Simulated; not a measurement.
# CuRh2, 3 atoms: a single-point run on a GPU

The task is a converged self-consistent solution for CuRh2 in a cell of 3 atoms. How long does it take, and what comes out?

Method: run time, single point, PBE, NC, in the program early development.

**1. The structure to begin with**

It takes space group I4/mmm (No. 139, tetragonal). Conventional cell: a = 3.517 Å, b = 3.517 Å, c = 9.024 Å, α = 90.00°, β = 90.00°, γ = 90.00°. Around Cu (site symmetry 4/mmm) lie 10 Rh at 2.91 to 3.01 Å. Around Rh (site symmetry 4mm) lie 5 Rh at 2.91 to 3.01 Å and 5 Cu at 2.91 to 3.01 Å.

Coordinates:

```cif
data_structure
_symmetry_space_group_name_H-M 'P 1'
_symmetry_Int_Tables_number 1
_cell_length_a 5.1522
_cell_length_b 5.1522
_cell_length_c 5.1522
_cell_angle_alpha 140.084
_cell_angle_beta 140.084
_cell_angle_gamma 57.725
_cell_volume 55.82
loop_
_atom_site_label
_atom_site_type_symbol
_atom_site_fract_x
_atom_site_fract_y
_atom_site_fract_z
_atom_site_occupancy
Cu1 Cu 0.00000 0.00000 0.00000 1
Rh1 Rh 0.33330 0.33330 0.00000 1
Rh2 Rh 0.66670 0.66670 0.00000 1
```

**2. Running it**

Contents of input.yaml:

```yaml
crystal:
  lattice:
    - [-1.758597712028, 1.758597712028, 4.512219309798]
    - [1.758597712028, -1.758597712028, 4.512219309798]
    - [1.758597712028, 1.758597712028, -4.512219309798]
  atoms:
    - { symbol: Cu, position: [0, 0, 0] }
    - { symbol: Rh, position: [0.3333, 0.3333, 0], spin: 2 }
    - { symbol: Rh, position: [0.6667, 0.6667, 0], spin: -2 }
kpoints:
  mp_grid: { grid: [5, 5, 6], shift: [0, 0, 0] }
hamiltonian:
  xc: pbe
  dispersion: none
  pseudopotentials: { kind: nc }
magnetization:
  spin_polarized: true
scf:
  occupations: { method: fermi_dirac, width: "0.05 eV" }
output:
  forces: true
  stress: true
```

Run with:

```sh
dft run input --backend cuda --devices 0, --threads 5 --events-out ev
```

The file ev holds the program's event stream: a line an event, wall_s in seconds from launch. Shown abridged and rounded, without the events on hardware, phases and memory, routine notices, empty fields, tables of k points and occupations, and bookkeeping fields. Long arrays show their count and first entries.

ev:

```text
{"event":"deck_notice","wall_s":0.027,"data":{"kind":"symmetry_narrowed_by_mesh","severity":"warning","detail":"crystal.symmetry: narrowed to the stabiliser of the k-point mesh — unitary ops 8 → 2; excluded 6 operations that carry a point of the 5×5×6 mesh (shift [0, 0, 0]) off the mesh (the run samples exactly the mesh kpoints.mp_grid names, as under crystal.symmetry.detect: false, and its converged state has the mesh's symmetry, not the crystal's; ε∞, the Born charges and the force constants of a linear response (`dielectric [...]"}}
{"event":"step_started","wall_s":0.027,"data":{"kind":"scf"}}
{"event":"scf_started","wall_s":0.279,"data":{"index":0,"role":"production"}}
{"event":"setup","wall_s":0.335,"data":{"n_atoms":3,"n_el":53.0,"n_k":48,"n_k_mesh":150,"folded_by_time_reversal":true,"n_antiunitary_ops":0,"initial_density":"atomic_superposition","n_pw_gamma":5587,"n_alloc":4,"k_batch":24,"species":[{"symbol":"Cu","nonlocal_form":{"tabulated_projectors":{"radial_projectors":[{"l":0,"count":2},{"l":1,"count":2},{"l":2,"count":2},{"l":3,"count":1}]}}},{"symbol":"Rh","nonlocal_form":{"tabulated_projectors":{"radial_projectors":[{"l":0,"count":2},{"l":1,"count":2},{"l":2,"count":2}]}}}],"projector_cells":{"n_cells":2,"n_pools":1,"resident_cells":2,"residency":"resident"},"max_iter":100,"dr2_threshold_ev":1e-07,"energy_gate_ev":0.0001,"density_gate_e_per_ang3":0.0001,"memory":{"phase":"scf loop","residency_gib":1.682048,"carriers":[{"label":"plane-wave basis","size_gib":0.02452,"class":"derived"},{"label":"ion tables [...]
{"event":"scf_iter","wall_s":1.564,"data":{"iter":1,"output_side_evaluated":false,"harris_foulkes_ev":-11544.058744,"e_count_term_ev":0.0,"delta":0.126907,"dr2_ev":27.630171,"dr2_mag_ev":2.005597,"dr2_mag_gated":true,"dr2_onsite_gated":false,"dr2_pauli_tau_gated":false,"ethr_ev":0.05205,"mixer_reset":false,"mag_mub":-2.532e-06,"minority_exchange_residual_ev":0.0,"beta_mag":0.3,"m_abs_mub":1.699121,"diag":{"n_sweeps_mean":2.020833,"n_hpsi":17241,"n_hpsi_hi":17241,"max_res_ev":2.678249,"ethr_eff_ev":0.05205,"notcnv":0,"deferred":0,"dependent":0,"truncated":0,"double_width_solves":0,"n_k_pools":1,"n_density_pools":1,"spin_down_copied":false},"msr1":{"sigma":0.3,"beta_p":1.0},"spin_hold":{"site_moment_step_mub2":1.963641,"largest_relative_step":0.55576,"settled_mixes":0},"dr2_mag_threshold_ev":1.304e-08,"dr2_mag_threshold_reading_ev":2.005597,"discarde [...]
{"event":"scf_iter","wall_s":1.971,"data":{"iter":2,"output_side_evaluated":false,"harris_foulkes_ev":-11543.336353,"e_count_term_ev":0.0,"abs_delta_harris_foulkes_plus_count_term_ev":0.722391,"delta":0.06809,"dr2_ev":6.308167,"dr2_mag_ev":0.832496,"dr2_mag_gated":true,"dr2_onsite_gated":false,"dr2_pauli_tau_gated":false,"band_drift_ev":4.698647,"ethr_ev":0.05205,"mixer_reset":false,"mag_mub":-1.313e-05,"minority_exchange_residual_ev":0.0,"beta_mag":0.3,"m_abs_mub":1.925168,"diag":{"n_sweeps_mean":2.3125,"n_hpsi":6763,"n_hpsi_hi":6763,"max_res_ev":1.499559,"ethr_eff_ev":0.05205,"notcnv":0,"deferred":0,"dependent":0,"truncated":0,"double_width_solves":0,"n_k_pools":1,"n_density_pools":1,"spin_down_copied":false},"realised_step":{"norm":30980.381776,"residual_ratio":0.477815},"msr1":{"solve":{"alpha":10.583985,"effective_rank":1.0,"pred_reduction":0. [...]
[... 10 lines left out ...]
{"event":"scf_iter","wall_s":49.501,"data":{"iter":40,"output_side_evaluated":false,"harris_foulkes_ev":-11542.714137,"e_count_term_ev":0.0,"abs_delta_harris_foulkes_plus_count_term_ev":1.3e-06,"delta":2.089e-05,"dr2_ev":3.34e-07,"dr2_mag_ev":9.394e-08,"dr2_mag_gated":true,"dr2_onsite_gated":false,"dr2_pauli_tau_gated":false,"band_drift_ev":0.005442,"ethr_ev":5.617e-12,"mixer_reset":false,"mag_mub":-2.402018,"minority_exchange_residual_ev":0.0,"m_abs_mub":2.649692,"diag":{"n_sweeps_mean":6.0,"n_hpsi":14903,"n_hpsi_hi":14903,"max_res_ev":0.04129,"ethr_eff_ev":5.617e-12,"notcnv":0,"deferred":0,"dependent":0,"truncated":0,"double_width_solves":0,"n_k_pools":1,"n_density_pools":1,"spin_down_copied":false},"minimisation":{"n_hpsi":34560},"dr2_mag_threshold_ev":4.566e-09,"dr2_mag_threshold_reading_ev":9.394e-08}}
{"event":"scf_iter","wall_s":55.909,"data":{"iter":41,"free_energy_ev":-11542.714137,"output_side_evaluated":true,"harris_foulkes_ev":-11542.714137,"e_count_term_ev":0.0,"abs_delta_harris_foulkes_plus_count_term_ev":2.177e-08,"delta":3.907e-06,"dr2_ev":1.202e-08,"dr2_mag_ev":9.013e-10,"dr2_mag_gated":true,"dr2_onsite_gated":false,"dr2_pauli_tau_gated":false,"band_drift_ev":0.000691,"ethr_ev":5.617e-12,"mixer_reset":false,"mag_mub":-2.402263,"minority_exchange_residual_ev":0.0,"m_abs_mub":2.650055,"diag":{"n_sweeps_mean":5.0,"n_hpsi":11788,"n_hpsi_hi":11788,"max_res_ev":0.03924,"ethr_eff_ev":5.617e-12,"notcnv":0,"deferred":0,"dependent":0,"truncated":0,"double_width_solves":0,"n_k_pools":1,"n_density_pools":1,"spin_down_copied":false},"minimisation":{"n_hpsi":54720},"dr2_mag_threshold_ev":4.568e-09,"dr2_mag_threshold_reading_ev":9.013e-10}}
{"event":"scf_iter","wall_s":57.422,"data":{"iter":42,"free_energy_ev":-11542.714137,"output_side_evaluated":true,"harris_foulkes_ev":-11542.714137,"e_count_term_ev":0.0,"abs_delta_harris_foulkes_plus_count_term_ev":0.0,"delta":3.907e-06,"dr2_ev":1.202e-08,"dr2_mag_ev":9.013e-10,"dr2_mag_gated":true,"dr2_onsite_gated":false,"dr2_pauli_tau_gated":false,"band_drift_ev":4.921e-13,"ethr_ev":5.617e-12,"mixer_reset":false,"mag_mub":-2.402263,"minority_exchange_residual_ev":0.0,"m_abs_mub":2.650055,"diag":{"n_sweeps_mean":5.0,"n_hpsi":11781,"n_hpsi_hi":11781,"max_res_ev":0.04005,"ethr_eff_ev":5.617e-12,"notcnv":0,"deferred":0,"dependent":0,"truncated":0,"double_width_solves":0,"n_k_pools":1,"n_density_pools":1,"spin_down_copied":false},"dr2_mag_threshold_ev":4.568e-09,"dr2_mag_threshold_reading_ev":9.013e-10}}
{"event":"scf_done","wall_s":57.423,"data":{"n_iterations":42,"n_hpsi":731885,"n_hpsi_bands":0,"free_energy_ev":-11542.714137,"lagrangian_ev":-11542.714137,"components":{"e_band":-856.297068,"e_kinetic":4481.689593,"e_local":-9899.476034,"e_nonlocal":-291.414882,"e_hartree":3176.989039,"e_xc":-1657.898284,"e_vxc":-1501.084203,"e_exx":0.0,"e_hubbard":0.0,"e_vhub":0.0,"e_paw":0.0,"e_vpaw":0.0,"e_vtau":0.0,"e_constraint_dc":0.0,"e_ewald":-7352.567773,"e_disp":0.0,"e_smearing":-0.0358,"e_veff_alias":5.457e-12,"e_penalty":0.0},"n_electrons":53.0,"spin_occupation_sums":[25.298869,27.701131],"spin_contamination":0.03607,"fermi_energy_ev":13.125589,"magnetization_mub":-2.402263,"absolute_magnetization_mub":2.650055,"site_moments_mub":[-0.06258,-1.196973,-1.196972],"n_hpsi_unsolved_levels":772,"missing_band_search":"none_missing","post_processed":false,"sto [...]
{"event":"nscf","wall_s":58.166,"data":{"n_k":48,"n_bands":35,"n_guard_bands":0,"n_alloc":4,"k_batch":24,"real_solve":{"used":false,"reason":"k_point_not_time_reversal_invariant","ik":1}}}
[... left out: 2 notice ...]
{"event":"finished","wall_s":60.315,"data":{"n_pw":5587,"n_kpoints":48,"n_symmetry_ops":2,"n_electrons":53.0,"spin_occupation_sums":[25.298869,27.701131],"spin_contamination":0.03607,"fermi_energy_ev":13.125589,"magnetization_mub":-2.402263,"absolute_magnetization_mub":2.650055,"site_moments_mub":[-0.06258,-1.196973,-1.196972],"n_hpsi_unsolved_levels":772,"missing_band_search":"none_missing","n_iterations":42,"n_hpsi":751210,"n_hpsi_bands":19325,"eigensolver":"davidson","preconditioner":"Kerker","mixing_algorithm":"MSR1","scf_correction_max_component_ev_ang":0.00185,"stress_scf_correction":{"not_covered":{"one_centre":false,"spin_polarization_response":true,"moment_direction_response":false,"hubbard_occupation_response":false}},"stress_pulay_correction":{"not_covered":{"density":false,"exchange":false}},"dielectric_reading":{"verdict":"not_negative [...]
{"event":"device_alloc_peak","wall_s":60.363,"data":{"alloc_peak_gib":[7.322085]}}
{"event":"step_finished","wall_s":60.363,"data":{"kind":"scf"}}
```

Wall time 61 s (1 × NVIDIA GB300 Max-Q with 5 threads of Arm Neoverse V2 (Grace), shared host); peak host memory 2 GiB. GPU memory at its peak: 7.3 GiB.

**3. Read from the stream**

Residual in the first SCF:

(pass, log10 dr2): (1, 1.4), (4, -0.4), (7, -1.0), (10, -1.8), (14, -4.8), (17, -7.0), (20, -8.5), (23, -7.6), (26, -7.5), (29, -3.8), (33, -1.2), (36, -1.1), (39, -4.3), (42, -7.9)

Time by stage:

```
       stage  seconds  share (%)
    start-up     0.28          0
   first SCF       57         95
all after it      2.9          5
```

**4. What came out**

```
                        quantity                                                                                 value
  time per pass of the first SCF                                                                                 1.4 s
                     free energy                                                   -11542.7141 eV (-3847.5714 eV/atom)
            electrons solved for                                                                                    53
               SCF passes in all                                                                                    42
total and absolute magnetisation                                                                        -2.40, 2.65 μB
                    site moments                                                                 Cu -0.06, Rh -1.20 μB
                   largest force                                                                            0.162 eV/Å
                        pressure                                                                            -26.27 GPa
                       wall time  61 s (1 × NVIDIA GB300 Max-Q with 5 threads of Arm Neoverse V2 (Grace), shared host)
```

In words: The largest share of the engine's clock (95 %) was the first SCF. The moments add up almost wholly; this is the state that this run reached, and no search of other orders stands behind it. Force components up to 0.16 eV/Å show that the atoms are not at rest in this geometry.
